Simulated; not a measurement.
# Ta3C2: a trial structure relaxed, part 2 of 2

Where does Ta3C2 go from the start given, anti-tetradymite type (R-3m, No. 166)?

DFT PBE, scalar-relativistic, plane waves, PAW. Earlier steps stand in the parts before.

### 4 The relaxation

File input.yaml:

```yaml
crystal:
  lattice:
    - [1.5784903378, 0.9113418214, 7.4549999666]
    - [-1.5784903378, 0.9113418214, 7.4549999666]
    - [0.0, -1.8226836429, 7.4549999666]
  atoms:
    - { symbol: Ta, position: [0.0, 0.0, 0.0] }
    - { symbol: Ta, position: [0.2212631289, 0.2212631289, 0.2212631289] }
    - { symbol: Ta, position: [0.7787368711, 0.7787368711, 0.7787368711] }
    - { symbol: C, position: [0.3921803184, 0.3921803184, 0.3921803184] }
    - { symbol: C, position: [0.6078196816, 0.6078196816, 0.6078196816] }
basis:
  ecutwfc: 420
kpoints:
  mp_grid: { grid: [12, 12, 12] }
hamiltonian:
  xc: pbe
scf:
  occupations: { method: gaussian, width: 0.1 }
output:
  forces: true
  stress: true
  eigenvalues: true
relax:
  adjacent_minimum: "off"
  f_tol: 0.01
  max_steps: 80
  cell: { stress_tol: 0.05 }
```

On the command line:

```sh
$ dft run input.yaml --threads 1 --pin off --max-ram 2560MiB --backend cpu --events-out ev --progress --plain --runs-dir out
```

Standard output:

```text
Warning: RAYON_NUM_THREADS=1 ignored (pool sized by the plan → 1); use --threads N
basis.fft_grid_basis auto: the FFT boxes are laid along the combinations [[1, 0, -1], [0, 1, -1], [0, 0, 1]] of the cell's own vectors, 3.157, 3.157 and 7.675 Å long. The dense box has 24×24×54 points. Along the cell's own vectors, as sized, it would have 54×54×54, 5.06 times as many. Of the 12 symmetry operations that the crystal satisfies within crystal.symmetry.tolerance (time reversal apart; of a slab, those that keep its plane) the dense box along the cell's own vectors carries 12, and the one as laid loses 8 of those. basis.fft_grid_basis: typed keeps the cell's own vectors: state it where this run's energies or levels are differenced outside the engine with another run's, or held beside a run that keeps those vectors.
Engine: dft, x86_64-unknown-linux-gnu
Pseudopotentials: kind: paw
Pseudopotential: Ta, paw, valence charge 13, recommended cutoff 420 eV (normal), Ta.paw
Pseudopotential: C, paw, valence charge 4, recommended cutoff 420 eV (normal), C.paw
Functional definition: PBE
  parameter kappa = 0.804
  parameter beta = 0.06672455060314922
  exchange = pbe_x(kappa = kappa, mu = beta*pi^2/3)
  correlation = pbe_c(beta = beta)
Crystal: 5 atoms, lattice volume = 64.346 Å³
Basis set: ecut = 420 eV, 1243 PW (Γ), FFT grids on a1−a3, a2−a3, a3, exchange–correlation on 48×48×108 points (8 copies of the dense FFT grid, shifted against one another)
Bands: 29, of which v1, the nominal top of the filled ones, is band 24 counted from 1 (23 counted from 0)
Symmetry: 12 space group operations
Space group: R-3m (ITA 166), of the structure as read, at distance tolerance 4.0e-5 Å
k-points: 189 of 1728
Non-local potential: Ta, projectors of the file, l = 0: 3, l = 1: 2, l = 2: 2, l = 3: 1
Non-local potential: C, projectors of the file, l = 0: 2, l = 1: 2, l = 2: 1
PAW form: soft (Blöchl's): semilocal exchange-correlation on the pseudo side does not see the compensation charge
PAW one-centre angular grid: Ta, 590 points (default); XC on 64 Gauss nodes
PAW one-centre angular grid: C, 110 points (default); XC on 64 Gauss nodes
Initial density: superposition of atomic densities (neutral atoms: chi_scale 0, normalization atom), corrected by the library's trained network
Initial wavefunctions: pseudopotential atomic-orbital guess
Functional: x = pbe(κ = 0.804, μ = 0.2195149727645171), c = pbe(β = 0.06672455060314922)
SCF iter   1: F=—  HF=-30301.760577 eV  |F-HF|=—  |Δ(HF+E_count)|=         —  Δρ=4.68e-3  dr2=4.29e-2  ethr=1.77e-3  ⟨swp⟩=5.2  Hψ=22769  notcnv=0
preconditioner: auto → Kerker (q_TF=auto, 2.589 Å⁻¹)  [metal: Δε(μ)=0.019 eV  Ē_g=7.436 eV  σ=0.100 eV  W_gap=0.11  n_scr=24 (ndim 8)  ℏωp=22.2 eV  f_vac=0.000  D(μ)=1.36/eV (n_scr^D=4)]
SCF iter   2: F=—  HF=-30301.757260 eV  |F-HF|=—  |Δ(HF+E_count)|=   3.32e-3  Δρ=2.99e-3  dr2=1.76e-2  ethr=9.13e-5  ⟨swp⟩=1.0  Hψ=6993  notcnv=0
SCF iter   3: F=—  HF=-30301.754478 eV  |F-HF|=—  |Δ(HF+E_count)|=   2.78e-3  Δρ=4.18e-4  dr2=4.64e-4  ethr=3.74e-5  ⟨swp⟩=2.0  Hψ=6181  notcnv=0
SCF iter   4: F=—  HF=-30301.754404 eV  |F-HF|=—  |Δ(HF+E_count)|=   7.39e-5  Δρ=1.93e-4  dr2=3.55e-5  ethr=9.88e-7  ⟨swp⟩=2.0  Hψ=6797  notcnv=0
SCF iter   5: F=—  HF=-30301.754398 eV  |F-HF|=—  |Δ(HF+E_count)|=   6.13e-6  Δρ=5.03e-5  dr2=1.88e-6  ethr=7.56e-8  ⟨swp⟩=2.0  Hψ=7135  notcnv=0
SCF iter   6: F=—  HF=-30301.754398 eV  |F-HF|=—  |Δ(HF+E_count)|=   2.34e-7  Δρ=1.62e-5  dr2=2.30e-7  ethr=4.00e-9  ⟨swp⟩=2.0  Hψ=7504  notcnv=0
SCF iter   7: F=-30301.754398 eV  HF=-30301.754398 eV  |F-HF|=1.02e-8  |Δ(HF+E_count)|=   3.52e-8  Δρ=3.39e-6  dr2=1.60e-8  ethr=2.13e-10  ⟨swp⟩=8.0  Hψ=21192  notcnv=0
SCF 1 converged in 7 iterations: F = -30301.754398 eV  dr2 = 1.60e-8
relax step   1: F+E_penalty+E_count = -30301.75439761 eV  Δ(F+E_penalty+E_count) = +0.000e0 eV  max|allowed force component| = 2.083e-1 eV/Å  Δτ_max = 0.0000 Å  P = -0.039 GPa  Ω = 64.346 Å³  (7 SCF iters, dr2 threshold 1.00e-7 eV, accepted)
Crystal: 5 atoms, lattice volume = 63.565 Å³
Basis set: ecut = 420 eV, 1219 PW (Γ), FFT grids on a1−a3, a2−a3, a3, exchange–correlation on 48×48×108 points (8 copies of the dense FFT grid, shifted against one another)
Initial density: handed on by an earlier stage of this run
Initial wavefunctions: those handed on with the density
iter 1 solved again at ethr=2.50e-4 eV; its pass at ethr=3.10e-3 eV (dr2=1.18e-1 eV) is discarded
SCF iter   1: F=—  HF=-30301.746129 eV  |F-HF|=—  |Δ(HF+E_count)|=         —  Δρ=5.37e-3  dr2=1.21e-1  ethr=2.50e-4  ⟨swp⟩=1.0  Hψ=29921  notcnv=0
preconditioner: auto → Kerker (q_TF=auto, 2.594 Å⁻¹)  [metal: Δε(μ)=0.042 eV  Ē_g=7.447 eV  σ=0.100 eV  W_gap=0.23  n_scr=24 (ndim 8)  ℏωp=22.3 eV  f_vac=0.000  D(μ)=1.24/eV (n_scr^D=4)]
SCF iter   2: F=—  HF=-30301.737137 eV  |F-HF|=—  |Δ(HF+E_count)|=   8.99e-3  Δρ=2.65e-3  dr2=2.95e-2  ethr=2.50e-4  ⟨swp⟩=1.2  Hψ=5544  notcnv=0
SCF iter   3: F=—  HF=-30301.733426 eV  |F-HF|=—  |Δ(HF+E_count)|=   3.71e-3  Δρ=7.52e-4  dr2=2.58e-3  ethr=6.29e-5  ⟨swp⟩=1.2  Hψ=5627  notcnv=0
SCF iter   4: F=—  HF=-30301.732962 eV  |F-HF|=—  |Δ(HF+E_count)|=   4.64e-4  Δρ=2.88e-4  dr2=5.75e-5  ethr=5.49e-6  ⟨swp⟩=2.0  Hψ=6401  notcnv=0
SCF iter   5: F=—  HF=-30301.732935 eV  |F-HF|=—  |Δ(HF+E_count)|=   2.67e-5  Δρ=1.00e-4  dr2=8.16e-6  ethr=1.22e-7  ⟨swp⟩=2.0  Hψ=7673  notcnv=0
SCF iter   6: F=—  HF=-30301.732934 eV  |F-HF|=—  |Δ(HF+E_count)|=   1.45e-6  Δρ=2.88e-5  dr2=8.22e-7  ethr=1.74e-8  ⟨swp⟩=2.0  Hψ=7620  notcnv=0
SCF iter   7: F=-30301.732934 eV  HF=-30301.732934 eV  |F-HF|=1.16e-8  |Δ(HF+E_count)|=   1.42e-7  Δρ=5.08e-6  dr2=2.26e-8  ethr=1.06e-9  ⟨swp⟩=6.0  Hψ=22248  notcnv=0
SCF 2 converged in 7 iterations: F = -30301.732934 eV  dr2 = 2.26e-8
relax step   2: F+E_penalty+E_count = -30301.73293383 eV  Δ(F+E_penalty+E_count) = +2.146e-2 eV  max|allowed force component| = 4.906e-1 eV/Å  Δτ_max = 0.0370 Å  P = +2.189 GPa  Ω = 63.565 Å³  energy of the carried Pulay correction = +1.088e-3 eV  (7 SCF iters, dr2 threshold 5.00e-7 eV, rejected (line search))
Crystal: 5 atoms, lattice volume = 64.352 Å³
Basis set: ecut = 420 eV, 1231 PW (Γ), FFT grids on a1−a3, a2−a3, a3, exchange–correlation on 48×48×108 points (8 copies of the dense FFT grid, shifted against one another)
iter 1 solved again at ethr=1.38e-4 eV; its pass at ethr=3.10e-3 eV (dr2=6.48e-2 eV) is discarded
SCF iter   1: F=—  HF=-30301.766474 eV  |F-HF|=—  |Δ(HF+E_count)|=         —  Δρ=4.02e-3  dr2=6.48e-2  ethr=1.38e-4  ⟨swp⟩=1.0  Hψ=29666  notcnv=0
preconditioner: auto → Kerker (q_TF=auto, 2.589 Å⁻¹)  [metal: Δε(μ)=0.005 eV  Ē_g=7.436 eV  σ=0.100 eV  W_gap=0.03  n_scr=24 (ndim 8)  ℏωp=22.2 eV  f_vac=0.000  D(μ)=1.31/eV (n_scr^D=4)]
SCF iter   2: F=—  HF=-30301.761656 eV  |F-HF|=—  |Δ(HF+E_count)|=   4.82e-3  Δρ=1.99e-3  dr2=1.52e-2  ethr=1.38e-4  ⟨swp⟩=1.2  Hψ=5555  notcnv=0
SCF iter   3: F=—  HF=-30301.759802 eV  |F-HF|=—  |Δ(HF+E_count)|=   1.85e-3  Δρ=5.68e-4  dr2=1.37e-3  ethr=3.24e-5  ⟨swp⟩=1.2  Hψ=5620  notcnv=0
SCF iter   4: F=—  HF=-30301.759567 eV  |F-HF|=—  |Δ(HF+E_count)|=   2.35e-4  Δρ=2.05e-4  dr2=4.00e-5  ethr=2.91e-6  ⟨swp⟩=2.0  Hψ=6417  notcnv=0
SCF iter   5: F=—  HF=-30301.759552 eV  |F-HF|=—  |Δ(HF+E_count)|=   1.55e-5  Δρ=8.61e-5  dr2=5.69e-6  ethr=8.51e-8  ⟨swp⟩=2.0  Hψ=7671  notcnv=0
SCF iter   6: F=—  HF=-30301.759551 eV  |F-HF|=—  |Δ(HF+E_count)|=   7.52e-7  Δρ=2.25e-5  dr2=5.31e-7  ethr=1.21e-8  ⟨swp⟩=2.0  Hψ=7632  notcnv=0
SCF iter   7: F=—  HF=-30301.759550 eV  |F-HF|=—  |Δ(HF+E_count)|=   5.55e-7  Δρ=4.23e-6  dr2=1.89e-8  ethr=1.13e-9  ⟨swp⟩=2.0  Hψ=7266  notcnv=0
SCF iter   8: F=—  HF=-30301.759550 eV  |F-HF|=—  |Δ(HF+E_count)|=   4.47e-9  Δρ=8.33e-7  dr2=1.83e-9  ethr=4.02e-11  ⟨swp⟩=2.1  Hψ=7770  notcnv=0
SCF iter   9: F=-30301.759550 eV  HF=-30301.759550 eV  |F-HF|=3.64e-12  |Δ(HF+E_count)|=  1.64e-10  Δρ=1.46e-7  dr2=1.70e-11  ethr=1.00e-12  ⟨swp⟩=4.2  Hψ=22681  notcnv=0
SCF 3 converged in 9 iterations: F = -30301.759550 eV  dr2 = 1.70e-11
relax step   3: F+E_penalty+E_count = -30301.75955020 eV  Δ(F+E_penalty+E_count) = -5.153e-3 eV  max|allowed force component| = 7.371e-3 eV/Å  Δτ_max = 0.0085 Å  P = -0.454 GPa  Ω = 64.352 Å³  energy of the carried Pulay correction = -7.735e-6 eV  (9 SCF iters, accepted)
Crystal: 5 atoms, lattice volume = 64.070 Å³
iter 1 solved again at ethr=1.18e-6 eV; its pass at ethr=3.10e-3 eV (dr2=5.53e-4 eV) is discarded
SCF iter   1: F=—  HF=-30301.759709 eV  |F-HF|=—  |Δ(HF+E_count)|=         —  Δρ=7.54e-4  dr2=4.99e-4  ethr=1.18e-6  ⟨swp⟩=2.0  Hψ=28573  notcnv=0
preconditioner: auto → Kerker (q_TF=auto, 2.591 Å⁻¹)  [metal: Δε(μ)=0.019 eV  Ē_g=7.456 eV  σ=0.100 eV  W_gap=0.11  n_scr=24 (ndim 8)  ℏωp=22.2 eV  f_vac=0.000  D(μ)=1.29/eV (n_scr^D=4)]
SCF iter   2: F=—  HF=-30301.759606 eV  |F-HF|=—  |Δ(HF+E_count)|=   1.03e-4  Δρ=2.35e-4  dr2=6.06e-5  ethr=1.06e-6  ⟨swp⟩=2.0  Hψ=7359  notcnv=0
SCF iter   3: F=—  HF=-30301.759596 eV  |F-HF|=—  |Δ(HF+E_count)|=   9.53e-6  Δρ=7.96e-5  dr2=1.03e-5  ethr=1.29e-7  ⟨swp⟩=2.0  Hψ=7289  notcnv=0
SCF iter   4: F=-30301.759594 eV  HF=-30301.759594 eV  |F-HF|=3.79e-7  |Δ(HF+E_count)|=   1.71e-6  Δρ=1.43e-5  dr2=4.70e-7  ethr=1.06e-9  ⟨swp⟩=4.8  Hψ=25693  notcnv=0
SCF 4 converged in 4 iterations: F = -30301.759594 eV  dr2 = 4.70e-7
relax step   4: F+E_penalty+E_count = -30301.75959408 eV  Δ(F+E_penalty+E_count) = -4.388e-5 eV  max|allowed force component| = 3.813e-2 eV/Å  Δτ_max = 0.0012 Å  P = +0.817 GPa  Ω = 64.070 Å³  energy of the carried Pulay correction = +3.829e-4 eV  (4 SCF iters, dr2 threshold 5.00e-7 eV, rejected (line search))
Crystal: 5 atoms, lattice volume = 64.243 Å³
iter 1 solved again at ethr=5.13e-7 eV; its pass at ethr=3.10e-3 eV (dr2=2.41e-4 eV) is discarded
SCF iter   1: F=—  HF=-30301.759943 eV  |F-HF|=—  |Δ(HF+E_count)|=         —  Δρ=5.33e-4  dr2=2.15e-4  ethr=5.13e-7  ⟨swp⟩=2.0  Hψ=28531  notcnv=0
preconditioner: auto → Kerker (q_TF=auto, 2.590 Å⁻¹)  [metal: Δε(μ)=0.022 eV  Ē_g=7.434 eV  σ=0.100 eV  W_gap=0.12  n_scr=24 (ndim 8)  ℏωp=22.2 eV  f_vac=0.000  D(μ)=1.30/eV (n_scr^D=4)]
SCF iter   2: F=—  HF=-30301.759895 eV  |F-HF|=—  |Δ(HF+E_count)|=   4.75e-5  Δρ=1.60e-4  dr2=1.53e-5  ethr=4.58e-7  ⟨swp⟩=2.0  Hψ=7364  notcnv=0
SCF iter   3: F=—  HF=-30301.759888 eV  |F-HF|=—  |Δ(HF+E_count)|=   7.56e-6  Δρ=4.98e-5  dr2=1.08e-6  ethr=3.26e-8  ⟨swp⟩=2.0  Hψ=7364  notcnv=0
SCF iter   4: F=—  HF=-30301.759887 eV  |F-HF|=—  |Δ(HF+E_count)|=   3.76e-7  Δρ=7.21e-6  dr2=2.89e-8  ethr=2.31e-9  ⟨swp⟩=2.7  Hψ=9313  notcnv=0
SCF iter   5: F=—  HF=-30301.759887 eV  |F-HF|=—  |Δ(HF+E_count)|=   1.56e-9  Δρ=1.61e-6  dr2=3.88e-9  ethr=6.14e-11  ⟨swp⟩=2.2  Hψ=8127  notcnv=0
SCF iter   6: F=—  HF=-30301.759887 eV  |F-HF|=—  |Δ(HF+E_count)|=  4.18e-10  Δρ=4.06e-7  dr2=2.03e-10  ethr=8.26e-12  ⟨swp⟩=2.0  Hψ=7093  notcnv=0
SCF iter   7: F=-30301.759887 eV  HF=-30301.759887 eV  |F-HF|=1.82e-11  |Δ(HF+E_count)|=  5.09e-11  Δρ=9.36e-8  dr2=1.84e-11  ethr=1.00e-12  ⟨swp⟩=5.0  Hψ=19479  notcnv=0
SCF 5 converged in 7 iterations: F = -30301.759887 eV  dr2 = 1.84e-11
relax step   5: F+E_penalty+E_count = -30301.75988715 eV  Δ(F+E_penalty+E_count) = -3.369e-4 eV  max|allowed force component| = 3.624e-4 eV/Å  Δτ_max = 0.0010 Å  P = -0.004 GPa  Ω = 64.243 Å³  energy of the carried Pulay correction = +1.425e-4 eV  (7 SCF iters, accepted)
Initial wavefunctions: pseudopotential atomic-orbital guess (no wavefunctions were taken with the density)
iter 1 solved again at ethr=4.17e-8 eV; its pass at ethr=3.10e-3 eV (dr2=1.96e-5 eV) is discarded
SCF iter   1: F=—  HF=-30301.759762 eV  |F-HF|=—  |Δ(HF+E_count)|=         —  Δρ=6.73e-5  dr2=8.81e-8  ethr=4.17e-8  ⟨swp⟩=3.7  Hψ=38745  notcnv=0
preconditioner: auto → Kerker (q_TF=auto, 2.590 Å⁻¹)  [metal: Δε(μ)=0.022 eV  Ē_g=7.436 eV  σ=0.100 eV  W_gap=0.13  n_scr=24 (ndim 8)  ℏωp=22.2 eV  f_vac=0.000  D(μ)=1.29/eV (n_scr^D=4)]
SCF iter   2: F=—  HF=-30301.759762 eV  |F-HF|=—  |Δ(HF+E_count)|=   7.05e-8  Δρ=3.44e-5  dr2=2.38e-8  ethr=1.87e-10  ⟨swp⟩=2.0  Hψ=9477  notcnv=0
SCF iter   3: F=—  HF=-30301.759763 eV  |F-HF|=—  |Δ(HF+E_count)|=   1.49e-6  Δρ=7.38e-7  dr2=2.92e-10  ethr=5.07e-11  ⟨swp⟩=2.0  Hψ=7200  notcnv=0
SCF iter   4: F=-30301.759763 eV  HF=-30301.759763 eV  |F-HF|=8.00e-11  |Δ(HF+E_count)|=  5.09e-11  Δρ=3.49e-7  dr2=2.10e-11  ethr=1.00e-12  ⟨swp⟩=6.1  Hψ=22167  notcnv=0
SCF 6 converged in 4 iterations: F = -30301.759763 eV  dr2 = 2.10e-11
relax step   6: F+E_penalty+E_count = -30301.75976302 eV  Δ(F+E_penalty+E_count) = +1.241e-4 eV  max|allowed force component| = 3.146e-4 eV/Å  Δτ_max = 0.0000 Å  P = -0.006 GPa  Ω = 64.243 Å³  stress off target by 1.47e-2 GPa  SCF on the basis re-selected at this cell (its energy is not comparable with the rows above)  (4 SCF iters)
basis re-selected at this cell: Δ(F+E_penalty+E_count) = +1.241e-4 eV, ΔP = -0.002 GPa vs the last step (what re-selecting the basis moved, of the pressure what is left beyond the Pulay correction that the steps carried, after the strain that the cell walked since its last selection, with what the two solves' SCF thresholds leave and, on support functions, any second-order correction that the steps lacked; it is no measure of the basis error at this ecutwfc). This SCF's stress stands 1.47e-2 GPa from its target on what of the cell is left free (relax.cell.stress_tol is 5.00e-2 GPa) and its largest allowed force component is 3.15e-4 eV/Å (relax.f_tol is 1.00e-2 eV/Å): within both
SCF converged after 4 iterations
Free energy (F): -30301.759763 eV
Harris-Foulkes:  -30301.759763 eV  (|F-HF|=8.00e-11)
Internal energy: -30301.753296 eV  (E = F + TS)
E sigma→0 (E₀):  -30301.756530 eV
Entropy (-TS):   -0.006467 eV (-1.293 meV/atom)
Fermi energy:    18.977765 eV
--- Per-component energies (eV) ---
  E_band       = -267.957045
  E_kinetic    = 1276.967241
  E_local      = -1793.964989  (includes V_loc(G=0)·N_el)
  E_nonlocal   = 95.809272
  E_hartree    = 620.261717
  E_xc         = -754.044250
  E_vxc        = -734.674078  (∫ρ·V_xc dr)
  E_paw        = -25388.172848  (= ΣΔE_a)
  E_vpaw       = -352.618225  (= ΣTr[D̂ρ^β])
  E_aug_tail   = 0.000441  (compensation charges beyond the density's cutoff)
  E_ewald      = -4358.609880
  E_smearing   = -0.006467  (= −TS)
  E_closure    = 0.000000  (closes the sum)
  Σ components = -30301.759763   (vs F -30301.759763, Δ=0.00e0)
--- Forces (eV/Å), atoms counted from 1 ---
  atom   1  Ta    -0.00000000     0.00000000     0.00000000
  atom   2  Ta    -0.00000000    -0.00000000     0.00030961
  atom   3  Ta     0.00000000     0.00000000    -0.00030961
  atom   4  C     -0.00000000     0.00000000    -0.00031456
  atom   5  C      0.00000000    -0.00000000     0.00031456
  max |Σ_I F_I| component: 9.25e-18 eV/Å
--- Stress (GPa, compression-positive) ---
       -0.014673       0.000000       0.000000
        0.000000      -0.014673      -0.000000
        0.000000      -0.000000       0.010945
  P = ⅓ Tr σ = -0.0061 GPa (-0.061 kbar)
--- Band table (eV; the first three rows and the last of 189) ---
  k-point 0: bands = ["-49.6853", "-49.1715", "-49.1387", "-16.4179", "-16.0221", "-16.0221", "-15.9293", "-15.4993", "-15.4993", "-15.4375", "-15.4348", "-15.4348", "4.9362", "7.1144", "10.7784", "14.0969", "14.1212", "14.1212", "15.9942", "15.9942", "16.1940", "18.3462", "18.4190", "18.4190", "19.5786", "19.5786", "19.8501", "19.8501", "20.3630"]
  k-point 1: bands = ["-49.6832", "-49.1690", "-49.1372", "-16.4103", "-16.0724", "-16.0312", "-15.9053", "-15.5377", "-15.5091", "-15.4717", "-15.4410", "-15.4354", "5.0888", "7.1320", "10.9889", "13.6734", "14.2048", "14.5282", "15.2795", "15.9000", "16.3521", "17.9223", "18.5546", "18.6386", "18.8209", "19.2987", "20.2946", "20.5066", "21.3123"]
  k-point 2: bands = ["-49.6773", "-49.1621", "-49.1331", "-16.3896", "-16.1846", "-16.0558", "-15.8662", "-15.6288", "-15.5682", "-15.5356", "-15.4579", "-15.4428", "5.5163", "7.1586", "11.5744", "13.3636", "14.2033", "14.4041", "14.7950", "15.6481", "16.2486", "17.0698", "18.0967", "18.9480", "19.2716", "19.5148", "20.7355", "21.2135", "21.2675"]
  k-point 188: bands = ["-49.6853", "-49.1723", "-49.1380", "-16.4683", "-16.0223", "-16.0223", "-15.7775", "-15.5400", "-15.4973", "-15.4973", "-15.4367", "-15.4367", "5.1153", "6.7541", "11.2217", "13.5574", "14.2104", "14.2104", "15.7727", "15.7727", "17.2546", "17.3476", "18.0625", "18.0625", "20.3818", "20.3818", "20.6215", "20.6215", "21.2730"]
--- Relaxed structure (5 steps of the walk, 3 accepted, 1 SCFs on fresh bases) ---
  F+E_penalty+E_count = -30301.75976302 eV   max|allowed force component| = 3.146e-4 eV/Å   (the final SCF, on the basis selected at the relaxed cell)
  cell:  # Å, volume = 64.2432 Å³
    - [1.5731518526672303, 0.9082596455968301, 7.4936833778769705]
    - [-1.5731518526672303, 0.9082596455968301, 7.4936833778769705]
    - [-6.6088801114685775e-34, -1.816519291243921, 7.4936833778708785]
  atoms:
    - { symbol: Ta, position: [7.756420674109585e-21, 7.756420674109545e-21, 7.756420673896786e-21] }
    - { symbol: Ta, position: [0.22083922210389242, 0.22083922210389242, 0.22083922210389245] }
    - { symbol: Ta, position: [0.7791607778961075, 0.7791607778961075, 0.7791607778961075] }
    - { symbol: C, position: [0.3919713754556003, 0.3919713754556003, 0.39197137545560035] }
    - { symbol: C, position: [0.6080286245443997, 0.6080286245443997, 0.6080286245443999] }
```

It took 67 s on 1 thread of Intel Xeon 6975P-C (Granite Rapids), shared host; peak memory 0.6 GiB.

The steps of the relaxation:

| step | energy from step 1 (eV/cell) | largest force component (eV/Å) | pressure (GPa) | volume (Å³) |
| --- | --- | --- | --- | --- |
| 1 | 0.0000 | 0.2083 | -0.04 | 64.35 |
| 2 | 0.0215 | 0.4906 | 2.19 | 63.56 |
| 3 | -0.0052 | 0.0074 | -0.45 | 64.35 |
| 4 | -0.0052 | 0.0381 | 0.82 | 64.07 |
| 5 | -0.0055 | 0.0004 | 0.00 | 64.24 |
| 6 | -0.0054 | 0.0003 | -0.01 | 64.24 |

Step 1 is the start. Step 6 repeats the geometry before it on a plane-wave basis chosen anew for that cell, so its energy need not be comparable with the rows above. Steps 2, 4 were tried and not accepted.

Lengths and angles in the start's conventional setting:

|  | before | after | change |
| --- | --- | --- | --- |
| a (Å) | 3.157 | 3.146 | -0.3 % |
| b (Å) | 3.157 | 3.146 | -0.3 % |
| c (Å) | 22.365 | 22.481 | +0.5 % |
| volume (Å³/atom) | 12.87 | 12.85 | -0.2 % |
| shortest distance (Å) | 2.177 | 2.183 | +0.3 % |
| space group (0.01 Å) | R-3m | R-3m | same |

Forces and stress were held to the start's 12 operations: a distortion of lower symmetry was not tested.

### 5 Changing settings: chi_scale 0.3

input.yaml, as its differences from that of step 4:

```diff
@@ -19,6 +19,7 @@
   occupations: { method: gaussian, width: 0.1 }
+  initial_density: { chi_scale: 0.3 }
 output:
   forces: true
+  eigenvalues: true
   stress: true
-  eigenvalues: true
 relax:
```

On the command line:

```sh
$ dft run input.yaml --threads 1 --pin off --max-ram 2560MiB --backend cpu --events-out ev --progress --plain --runs-dir out
```

Standard output (excerpt; [...] marks lines left out):

```text
Warning: RAYON_NUM_THREADS=1 ignored (pool sized by the plan → 1); use --threads N
[...]
[... 4 set-up lines as earlier in the session ...]
[...]
Crystal: 5 atoms, lattice volume = 64.346 Å³
Basis set: ecut = 420 eV, 1243 PW (Γ), FFT grids on a1−a3, a2−a3, a3, exchange–correlation on 48×48×108 points (8 copies of the dense FFT grid, shifted against one another)
Bands: 29, of which v1, the nominal top of the filled ones, is band 24 counted from 1 (23 counted from 0)
[... 2 set-up lines as earlier in the session ...]
k-points: 189 of 1728
[...]
       -0.000000      -0.000000       0.009499
  P = ⅓ Tr σ = -0.0066 GPa (-0.066 kbar)
--- Band table (eV; the first three rows and the last of 189) ---
[...]
--- Relaxed structure (5 steps of the walk, 3 accepted, 1 SCFs on fresh bases) ---
  F+E_penalty+E_count = -30301.75976275 eV   max|allowed force component| = 3.071e-4 eV/Å   (the final SCF, on the basis selected at the relaxed cell)
  cell:  # Å, volume = 64.2434 Å³
    - [1.5731514359336396, 0.9082594049955792, 7.49371215636397]
    - [-1.5731514359336396, 0.9082594049955792, 7.49371215636397]
    - [-1.15472949275074e-33, -1.8165188100414196, 7.493712156357878]
  atoms:
    - { symbol: Ta, position: [1.6280640370182775e-35, -2.0284922742253638e-36, -1.048467948678117e-35] }
    - { symbol: Ta, position: [0.22083984937108533, 0.22083984937108533, 0.22083984937108528] }
    - { symbol: Ta, position: [0.7791601506289147, 0.7791601506289147, 0.7791601506289145] }
    - { symbol: C, position: [0.39197115666169985, 0.39197115666169985, 0.39197115666169974] }
    - { symbol: C, position: [0.6080288433383002, 0.6080288433383002, 0.6080288433383002] }
```

It took 61 s on 1 thread of Intel Xeon 6975P-C (Granite Rapids), shared host; peak memory 0.59 GiB.

| run | ending | energy change | pressure (GPa) | gap (eV) | force (eV/Å) | cycles | time |
| --- | --- | --- | --- | --- | --- | --- | --- |
| step 4 | converged | 0 | 0.0 | 0.00 | 0.00 | - | 67 s |
| variant | converged | 0.0 meV/atom | 0.0 | 0.00 | 0.00 | - | 61 s |

Same state: the changed start leaves the energy within 0.5 meV/atom.

### 6 Results

The summary covers parts 1 to 2. Changes of volume or cell count from the first structure of part 1.

Formation energies count from the elements, computed with the same settings in runs not shown here.

| quantity | value |
| --- | --- |
| cell (conventional) | a = 3.146 Å, b = 3.146 Å, c = 22.481 Å, α = 90.00°, β = 90.00°, γ = 120.00° |
| space group | R-3m (No. 166) |
| volume | 12.85 Å³/atom |
| gap on the mesh | none (metal) |
| formation energy from the elements | -0.623 eV/atom |

The space group stayed R-3m, and from the first guess the volume went from 12.90 to 12.85 Å³/atom. With -0.62 eV/atom it lies under the elements, which doesn't yet make it stable against other compounds of them. The runs treat Ta without spin-orbit coupling.
